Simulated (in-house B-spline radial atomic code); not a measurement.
# Rg⁴⁷⁺: excited configurations in jj coupling

Wanted: excitation energies of Rg⁴⁷⁺ as differences of total energies (ΔSCF).

Method: Dirac-Hartree-Fock, average of configuration, Fermi nucleus, basis-set limit. Code: in-house B-spline radial atomic code version 1.

**1. The atom as given**

| Quantity | Value |
| --- | --- |
| element | roentgenium (Z = 111) |
| charge | +47 |
| electrons | 64 |
| configuration | 1s2 2s2 2p6 3s2 3p6 3d10 4s2 4p6 4d10 4f14 5s2 5p-2 |
| Hamiltonian | Dirac-Coulomb |
| nucleus | Fermi, rms radius 6.052 fm |

In configurations, a minus sign after the shell means j = l − 1/2 and a plus sign j = l + 1/2; the count of electrons follows.

The configuration is taken from the isoelectronic series, and need not be the lowest at this charge.

Settings of the run:

```ini
Z = 111
electrons = 64.0
configuration = 1s2 2s2 2p6 3s2 3p6 3d10 4s2 4p6 4d10 4f14 5s2 5p-2
hamiltonian = dirac
method = hf
spin_polarised = False
nucleus = fermi
rms_radius = 6.0522139476378785
mass_number = 282
atomic_mass = 282.169343
speed_of_light = 137.035999084
```

From the earlier run of the reference: total energy -44941.622041 hartree. Levels, eight at most:

```csv
orbital,occupation,energy (eV),<r> (bohr)
4p1/2,2,-4453.13,0.2261
4p3/2,4,-3710.06,0.2661
4d3/2,4,-3334.20,0.2566
4d5/2,6,-3209.42,0.2670
4f5/2,6,-2723.08,0.2445
4f7/2,8,-2685.88,0.2493
5s1/2,2,-2328.85,0.4304
5p1/2,2,-2217.51,0.4333
```

**2. Configuration 1s2 2s2 2p6 3s2 3p6 3d10 4s2 4p6 4d-4 4d+5 4f14 5s2 5p-2 7s1**

Settings: those of step 1 with these lines changed.

```diff
@@ -2,3 +2,3 @@
 electrons = 64.0
-configuration = 1s2 2s2 2p6 3s2 3p6 3d10 4s2 4p6 4d10 4f14 5s2 5p-2
+configuration = 1s2 2s2 2p6 3s2 3p6 3d10 4s2 4p6 4d-4 4d+5 4f14 5s2 5p-2 7s1
 hamiltonian = dirac
```

The program writes no log. Results of the run, from its result record (rounded, main fields):

```text
{
  "status": "converged",
  "scf [iteration, energy, orbital gradient]": [
    [1, -44586.0446829, 10.0],
    [2, -44835.9373602, 2.75],
    [3, -44856.156415, 1.0],
    [4, -44858.8327583, 0.359],
    [5, -44859.1844092, 0.1],
    [6, -44859.219715, 0.00214],
    [7, -44859.2197243, 7.35e-05],
    [8, -44859.2197243, 4.33e-06],
    [9, -44859.2197243, 4.31e-08]
  ],
  "energy [hartree]": {"total": -44859.2197243, "kinetic": 63827.9496287, "nuclear": -119358.231643, "coulomb": 11253.382648, "exact_exchange": -582.320357667},
  "breit [hartree]": {"gaunt": 84.44919, "retardation": -8.483905, "frequency_dependence": -2.407132},
  "qed [hartree]": {"uehling": -28.99842, "wichmann_kroll": 1.822912},
  "recoil [hartree]": 0.0432317,
  "orbitals [hartree, bohr; first row names the columns]": [
    ["name", "occ", "eps", "<r>"],
    ["1s1/2", 2.0, -6971.1989, 0.0099943],
    ["2s1/2", 2.0, -1474.2504, 0.040967],
    ["2p1/2", 2.0, -1435.4371, 0.031913],
    ["2p3/2", 4.0, -1056.2975, 0.045073],
    ["3s1/2", 2.0, -447.30109, 0.10821],
    ["3p1/2", 2.0, -428.91484, 0.10017],
    ["3p3/2", 4.0, -336.21499, 0.12335],
    ["3d3/2", 4.0, -308.07602, 0.10527],
    ["3d5/2", 6.0, -292.00903, 0.11173],
    ["4s1/2", 2.0, -174.4827, 0.23022],
    ["4p1/2", 2.0, -165.64924, 0.22557],
    ["4p3/2", 4.0, -138.01639, 0.2653],
    ["4d3/2", 4.0, -124.41812, 0.25556],
    ["4d5/2", 5.0, -119.76748, 0.26575],
    ["4f5/2", 6.0, -102.01763, 0.24311],
    ["4f7/2", 8.0, -100.52527, 0.24775],
    ["5s1/2", 2.0, -86.799905, 0.4277],
    ["5p1/2", 2.0, -82.70136, 0.43041],
    ["7s1/2", 1.0, -35.394669, 1.0233]
  ],
  "sum_r [bohr^k]": {"-1": 1076.11, "1": 12.85167, "2": 4.495199},
  "energy_minus_base [hartree]": 82.4023169
}
```

It took 0.9 s on 1 thread, shared host.

energy_minus_base is the energy less that of the reference run.

**3. Configuration 1s2 2s2 2p6 3s2 3p6 3d10 4s2 4p6 4d-3 4d+6 4f14 5s2 5p-1 5p+1 7f+1**

Settings: those of step 2 with these lines changed.

```diff
@@ -2,3 +2,3 @@
 electrons = 64.0
-configuration = 1s2 2s2 2p6 3s2 3p6 3d10 4s2 4p6 4d-4 4d+5 4f14 5s2 5p-2 7s1
+configuration = 1s2 2s2 2p6 3s2 3p6 3d10 4s2 4p6 4d-3 4d+6 4f14 5s2 5p-1 5p+1 7f+1
 hamiltonian = dirac
```

Main fields:

```text
{
  "status": "converged",
  "scf [iteration, energy, orbital gradient]": [
    [1, -44562.154343, 10.9],
    [2, -44812.2246285, 3.06],
    [3, -44833.4224339, 1.05],
    [4, -44836.2012562, 0.38],
    [5, -44836.5572385, 0.114],
    [6, -44836.5950497, 0.0027],
    [7, -44836.5950644, 6.31e-05],
    [8, -44836.5950644, 3.83e-06],
    [9, -44836.5950644, 5.58e-08]
  ],
  "energy [hartree]": {"total": -44836.5950644, "kinetic": 63752.1866302, "nuclear": -119231.662892, "coulomb": 11222.5049122, "exact_exchange": -579.623715163},
  "breit [hartree]": {"gaunt": 84.27336, "retardation": -8.480643, "frequency_dependence": -2.431462},
  "qed [hartree]": {"uehling": -28.9695, "wichmann_kroll": 1.821003},
  "recoil [hartree]": 0.04334888,
  "orbitals [hartree, bohr; first row names the columns]": [
    ["name", "occ", "eps", "<r>"],
    ["1s1/2", 2.0, -6972.086, 0.0099941],
    ["2s1/2", 2.0, -1474.8828, 0.040964],
    ["2p1/2", 2.0, -1435.9921, 0.031911],
    ["2p3/2", 4.0, -1056.9796, 0.045069],
    ["3s1/2", 2.0, -447.7884, 0.1082],
    ["3p1/2", 2.0, -429.32771, 0.10017],
    ["3p3/2", 4.0, -336.72444, 0.12334],
    ["3d3/2", 4.0, -308.44, 0.10538],
    ["3d5/2", 6.0, -292.56752, 0.11159],
    ["4s1/2", 2.0, -174.88295, 0.23013],
    ["4p1/2", 2.0, -165.69233, 0.22573],
    ["4p3/2", 4.0, -138.55393, 0.26504],
    ["4d3/2", 3.0, -124.73829, 0.25518],
    ["4d5/2", 6.0, -120.17858, 0.26565],
    ["4f5/2", 6.0, -102.2311, 0.24278],
    ["4f7/2", 8.0, -101.03787, 0.24759],
    ["5s1/2", 2.0, -87.019151, 0.42779],
    ["5p1/2", 1.0, -83.033895, 0.42994],
    ["5p3/2", 1.0, -73.280926, 0.48656],
    ["7f7/2", 1.0, -26.883452, 1.2178]
  ],
  "sum_r [bohr^k]": {"-1": 1074.969, "1": 13.10573, "2": 5.063397},
  "energy_minus_base [hartree]": 105.026977
}
```

It took 1 s on 1 thread, shared host.

**4. Run with 1s2 2s2 2p6 3s2 3p6 3d10 4s2 4p6 4d10 4f-6 4f+7 5s2 5p-1 5p+1 7f-1**

Settings: those of step 3 with these lines changed.

```diff
@@ -2,3 +2,3 @@
 electrons = 64.0
-configuration = 1s2 2s2 2p6 3s2 3p6 3d10 4s2 4p6 4d-3 4d+6 4f14 5s2 5p-1 5p+1 7f+1
+configuration = 1s2 2s2 2p6 3s2 3p6 3d10 4s2 4p6 4d10 4f-6 4f+7 5s2 5p-1 5p+1 7f-1
 hamiltonian = dirac
```

Main fields:

```text
{
  "status": "converged",
  "scf [iteration, energy, orbital gradient]": [
    [1, -44592.4697322, 10.8],
    [2, -44837.5992735, 2.96],
    [3, -44857.5298422, 1.03],
    [4, -44860.1701716, 0.375],
    [5, -44860.5151211, 0.109],
    [6, -44860.5503091, 0.00228],
    [7, -44860.5503194, 5.93e-05],
    [8, -44860.5503194, 3.19e-06],
    [9, -44860.5503194, 4.82e-08]
  ],
  "energy [hartree]": {"total": -44860.5503194, "kinetic": 63788.7110057, "nuclear": -119294.056628, "coulomb": 11225.5938076, "exact_exchange": -580.798505014},
  "breit [hartree]": {"gaunt": 84.43649, "retardation": -8.498398, "frequency_dependence": -2.430482},
  "qed [hartree]": {"uehling": -28.96779, "wichmann_kroll": 1.8209},
  "recoil [hartree]": 0.04335389,
  "orbitals [hartree, bohr; first row names the columns]": [
    ["name", "occ", "eps", "<r>"],
    ["1s1/2", 2.0, -6971.5105, 0.0099941],
    ["2s1/2", 2.0, -1474.463, 0.040969],
    ["2p1/2", 2.0, -1435.5612, 0.031916],
    ["2p3/2", 4.0, -1056.5691, 0.045077],
    ["3s1/2", 2.0, -447.78703, 0.10822],
    ["3p1/2", 2.0, -429.34082, 0.10021],
    ["3p3/2", 4.0, -336.71711, 0.12336],
    ["3d3/2", 4.0, -308.5419, 0.10531],
    ["3d5/2", 6.0, -292.47611, 0.11161],
    ["4s1/2", 2.0, -175.00235, 0.2301],
    ["4p1/2", 2.0, -166.05317, 0.22573],
    ["4p3/2", 4.0, -138.58254, 0.26499],
    ["4d3/2", 4.0, -124.82448, 0.25521],
    ["4d5/2", 6.0, -120.10408, 0.26567],
    ["4f5/2", 6.0, -102.49435, 0.24264],
    ["4f7/2", 7.0, -101.06892, 0.24745],
    ["5s1/2", 2.0, -87.030604, 0.42772],
    ["5p1/2", 1.0, -83.072473, 0.42971],
    ["5p3/2", 1.0, -73.279935, 0.48654],
    ["7f5/2", 1.0, -27.034852, 1.2103]
  ],
  "sum_r [bohr^k]": {"-1": 1075.531, "1": 13.10369, "2": 5.04637},
  "energy_minus_base [hartree]": 81.0717217
}
```

Run time: 1 s. Hardware: 1 thread, shared host.

**5. 1s2 2s2 2p6 3s2 3p6 3d10 4s2 4p6 4d10 4f-6 4f+7 5s2 5p-1 5p+1 9g-1**

Settings: those of step 4 with these lines changed.

```diff
@@ -2,3 +2,3 @@
 electrons = 64.0
-configuration = 1s2 2s2 2p6 3s2 3p6 3d10 4s2 4p6 4d10 4f-6 4f+7 5s2 5p-1 5p+1 7f-1
+configuration = 1s2 2s2 2p6 3s2 3p6 3d10 4s2 4p6 4d10 4f-6 4f+7 5s2 5p-1 5p+1 9g-1
 hamiltonian = dirac
```

Main fields:

```text
{
  "status": "converged",
  "scf [iteration, energy, orbital gradient]": [
    [1, -44579.1189266, 10.8],
    [2, -44825.9598944, 2.96],
    [3, -44845.4157449, 1.04],
    [4, -44848.0079806, 0.379],
    [5, -44848.3522282, 0.108],
    [6, -44848.3860445, 0.00225],
    [7, -44848.3860541, 6.07e-05],
    [8, -44848.3860541, 3.32e-06],
    [9, -44848.3860541, 4.15e-08]
  ],
  "energy [hartree]": {"total": -44848.3860541, "kinetic": 63776.5666732, "nuclear": -119242.332587, "coulomb": 11198.0781616, "exact_exchange": -580.698301867},
  "breit [hartree]": {"gaunt": 84.42881, "retardation": -8.497061, "frequency_dependence": -2.430667},
  "qed [hartree]": {"uehling": -28.96809, "wichmann_kroll": 1.820919},
  "recoil [hartree]": 0.04334661,
  "orbitals [hartree, bohr; first row names the columns]": [
    ["name", "occ", "eps", "<r>"],
    ["1s1/2", 2.0, -6971.9795, 0.0099941],
    ["2s1/2", 2.0, -1474.9367, 0.040969],
    ["2p1/2", 2.0, -1436.0337, 0.031916],
    ["2p3/2", 4.0, -1057.0432, 0.045078],
    ["3s1/2", 2.0, -448.24885, 0.10822],
    ["3p1/2", 2.0, -429.80139, 0.1002],
    ["3p3/2", 4.0, -337.17397, 0.12335],
    ["3d3/2", 4.0, -308.997, 0.1053],
    ["3d5/2", 6.0, -292.9395, 0.1116],
    ["4s1/2", 2.0, -175.42348, 0.23007],
    ["4p1/2", 2.0, -166.47587, 0.2257],
    ["4p3/2", 4.0, -138.99502, 0.26494],
    ["4d3/2", 4.0, -125.2398, 0.25515],
    ["4d5/2", 6.0, -120.51687, 0.26561],
    ["4f5/2", 6.0, -102.91206, 0.24257],
    ["4f7/2", 7.0, -101.48726, 0.24737],
    ["5s1/2", 2.0, -87.410314, 0.42757],
    ["5p1/2", 1.0, -83.449843, 0.42957],
    ["5p3/2", 1.0, -73.649842, 0.4863],
    ["9g7/2", 1.0, -14.869712, 2.2069]
  ],
  "sum_r [bohr^k]": {"-1": 1075.065, "1": 14.09757, "2": 8.897192},
  "energy_minus_base [hartree]": 93.235987
}
```

It took 2.1 s on 1 thread, shared host.

**6. The excitation energies**

| net move | configuration | energy above the reference (eV) | largest <r> (bohr) |
| --- | --- | --- | --- |
| 4f7/2, 5p1/2 → 5p3/2, 7f5/2 | 1s2 2s2 2p6 3s2 3p6 3d10 4s2 4p6 4d10 4f-6 4f+7 5s2 5p-1 5p+1 7f-1 | 2206.07 | 1.21 |
| 4d5/2 → 7s | 1s2 2s2 2p6 3s2 3p6 3d10 4s2 4p6 4d-4 4d+5 4f14 5s2 5p-2 7s1 | 2242.28 | 1.02 |
| 4f7/2, 5p1/2 → 5p3/2, 9g7/2 | 1s2 2s2 2p6 3s2 3p6 3d10 4s2 4p6 4d10 4f-6 4f+7 5s2 5p-1 5p+1 9g-1 | 2537.08 | 2.21 |
| 4d3/2, 5p1/2 → 5p3/2, 7f7/2 | 1s2 2s2 2p6 3s2 3p6 3d10 4s2 4p6 4d-3 4d+6 4f14 5s2 5p-1 5p+1 7f+1 | 2857.93 | 1.22 |

The energies run from 2206.07 eV (4f7/2, 5p1/2 → 5p3/2, 7f5/2) to 2857.93 eV (4d3/2, 5p1/2 → 5p3/2, 7f7/2). 2 of them lie more than 2 % above the ionisation threshold that Koopmans' theorem gives (2217.51 eV), where such states can decay by emitting an electron. These are averages over configurations, without correlation, not spectroscopic levels.
